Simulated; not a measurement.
**RPA@PBE0/6-31G(d) (spherical functions) run of C3H7B (SMILES C=CBC)**

What is the energy change on altering one bond length of C3H7B at RPA@PBE0/6-31G* (spherical functions)? 

Program for the calculation: unnamed code.

50 further runs of the same task are left out: 50 set aside as unsound or not needed.

## Step 1: The molecule

C3H7B has 11 atoms, charge 0, and is taken as a singlet. SMILES: `C=CBC`. The shape is that of a PBE0-D4/def2-TZVP optimisation. This is one conformer, not always the lowest.

Bond lengths: C1–C2 1.337 Å, C2–B3 1.544 Å, B3–C4 1.560 Å, C1–H5 1.087 Å, C1–H6 1.087 Å, C2–H7 1.091 Å, B3–H8 1.203 Å, C4–H9 1.098 Å, C4–H10 1.090 Å, C4–H11 1.098 Å. Some angles: C1–C2–B3 121.1°, C2–B3–C4 121.9°, C1–C2–H7 117.6°, B3–C2–H7 121.2°, C2–C1–H5 123.0°, C2–C1–H6 120.6°, C2–B3–H8 116.7°, C4–B3–H8 121.5°, B3–C4–H9 109.7°, B3–C4–H10 115.5°.

## Step 2: A single-point energy at RPA@PBE0/6-31G(d) (spherical functions)

molecule.yaml

```yaml
crystal:
  periodic: [false, false, false]
  atoms:
    - {symbol: C, position_ang: [-1.811200, 0.396800, 0.970100]}
    - {symbol: C, position_ang: [-0.942800, -0.124700, 0.097600]}
    - {symbol: B, position_ang: [0.556800, 0.239600, 0.148600]}
    - {symbol: C, position_ang: [1.587000, -0.368900, -0.853000]}
    - {symbol: H, position_ang: [-2.871700, 0.158400, 0.964800]}
    - {symbol: H, position_ang: [-1.475800, 1.092700, 1.734300]}
    - {symbol: H, position_ang: [-1.331100, -0.818800, -0.648500]}
    - {symbol: H, position_ang: [0.894500, 1.017600, 1.001800]}
    - {symbol: H, position_ang: [1.279900, -0.144300, -1.882900]}
    - {symbol: H, position_ang: [2.618100, -0.040700, -0.722200]}
    - {symbol: H, position_ang: [1.561700, -1.464800, -0.790200]}
basis:
  gaussian: {orbitals: 6-31G_st_-spherical.json}
total_charge: 0
hamiltonian: {xc: pbe0}
correlation: {method: rpa, frozen_orbitals: {B: 1, C: 1, H: 0}}
accuracy: high
```

The basis set 6-31G* is read from a file made from the Basis Set Exchange's data (not shown).

Launch:

```
dft run molecule.yaml --threads 1 --pin off --max-ram 3480MiB --events-out events.jsonl --progress --plain --runs-dir runs
```

What it wrote:

```text
Warning: RAYON_NUM_THREADS=1 ignored (pool sized by the plan → 1); use --threads N
Functional definition: PBE0
  name "PBE0"
  parameter a = 0.25
  parameter kappa = 0.804
  parameter beta = 0.06672455060314922
  exchange = (1 - a)*pbe_x(kappa = kappa, mu = beta*pi^2/3) + a*exact_x
  correlation = pbe_c(beta = beta)
1762 factors; integrals over basis functions are off by at most 4.1e-9 eV
mean field evaluation 1: about -3890.2476 eV, gradient 4.6e1 eV
mean field evaluation 2: about -3890.2346 eV, gradient 4.6e1 eV
mean field evaluation 4: about -3895.5017 eV, gradient 3.3e0 eV
mean field evaluation 8: about -3895.5294 eV, gradient 2.9e-1 eV
mean field evaluation 16: about -3895.5297 eV, gradient 2.3e-6 eV
mean field -3895.52965370 eV, -143.1580742885 hartree, gradient 1.4e-8 eV, S^2 0.000000; 0 other end points of the search recorded, 0 dependent functions left out
4 core orbitals not correlated: weight in the atoms' cores, before any rotation towards them, 1.000 or more for the frozen orbitals, at most 0.000 for the correlated occupied ones
reference -3872.83064469 eV, -142.3239010933 hartree; 11, 11 occupied and 55, 55 virtual orbitals, 1762 factors
Total energy: -3891.62841384 eV, -143.0147063681 hartree
```

Wall time 9 s (1 thread of Arm Neoverse V1, shared host); peak memory 0.25 GiB.

## Step 3: The distorted shape

molecule.yaml

```yaml
basis:
  gaussian: {orbitals: 6-31G_st_-spherical.json}
crystal:
  periodic: [false, false, false]
  atoms:
    - {symbol: C, position_ang: [-1.765140, 0.363114, 1.124567]}
    - {symbol: C, position_ang: [-0.896740, -0.158386, 0.252067]}
    - {symbol: B, position_ang: [0.602860, 0.205914, 0.303067]}
    - {symbol: C, position_ang: [1.633060, -0.402586, -0.698533]}
    - {symbol: H, position_ang: [-2.825640, 0.124714, 1.119267]}
    - {symbol: H, position_ang: [-1.429740, 1.059014, 1.888767]}
    - {symbol: H, position_ang: [-1.285040, -0.852486, -0.494033]}
    - {symbol: H, position_ang: [0.940560, 0.983914, 1.156267]}
    - {symbol: H, position_ang: [1.279900, -0.144300, -1.882900]}
    - {symbol: H, position_ang: [2.664160, -0.074386, -0.567733]}
    - {symbol: H, position_ang: [1.607760, -1.498486, -0.635733]}
hamiltonian: {xc: {name: PBE0}}
correlation: {method: rpa, frozen_orbitals: {B: 1, C: 1, H: 0}}
accuracy: high
```

The basis set 6-31G* is read from a file made from the Basis Set Exchange's data (not shown).

Launch:

```
dft run molecule.yaml --threads 1 --pin off --max-ram 3480MiB --events-out events.jsonl --progress --plain --runs-dir runs
```

What it wrote (excerpt; [...] marks lines left out):

```text
Warning: RAYON_NUM_THREADS=1 ignored (pool sized by the plan → 1); use --threads N
Functional definition: PBE0
  name "PBE0"
[...]
1761 factors; integrals over basis functions are off by at most 4.2e-9 eV
[...]
mean field -3895.21225493 eV, -143.1464100990 hartree, gradient 6.7e-8 eV, S^2 0.000000; 0 other end points of the search recorded, 0 dependent functions left out
4 core orbitals not correlated: weight in the atoms' cores, before any rotation towards them, 1.000 or more for the frozen orbitals, at most 0.000 for the correlated occupied ones
reference -3872.44640749 eV, -142.3097806369 hartree; 11, 11 occupied and 55, 55 virtual orbitals, 1761 factors
Total energy: -3891.32471979 eV, -143.0035458177 hartree
```

Wall time 9 s (1 thread of Arm Neoverse V1, shared host); peak memory 0.25 GiB.

## Step 4: What came out

At RPA@PBE0/6-31G* (spherical functions), 4 core orbitals frozen:

```
                                                         quantity          value
                                        first shape: total energy  -143.01471 Eh
                    first shape: RPA correlation energy (valence)     -690.8 mEh
                                    distorted shape: total energy  -143.00355 Eh
                distorted shape: RPA correlation energy (valence)     -693.8 mEh
energy change with the C4–H9 bond stretched from 1.098 to 1.263 Å       0.304 eV
```

What this shows: With the C4–H9 bond stretched from 1.098 to 1.263 Å the energy rises by 0.30 eV (7.0 kcal/mol). The first shape isn't relaxed at this level, so the change isn't measured from a minimum.
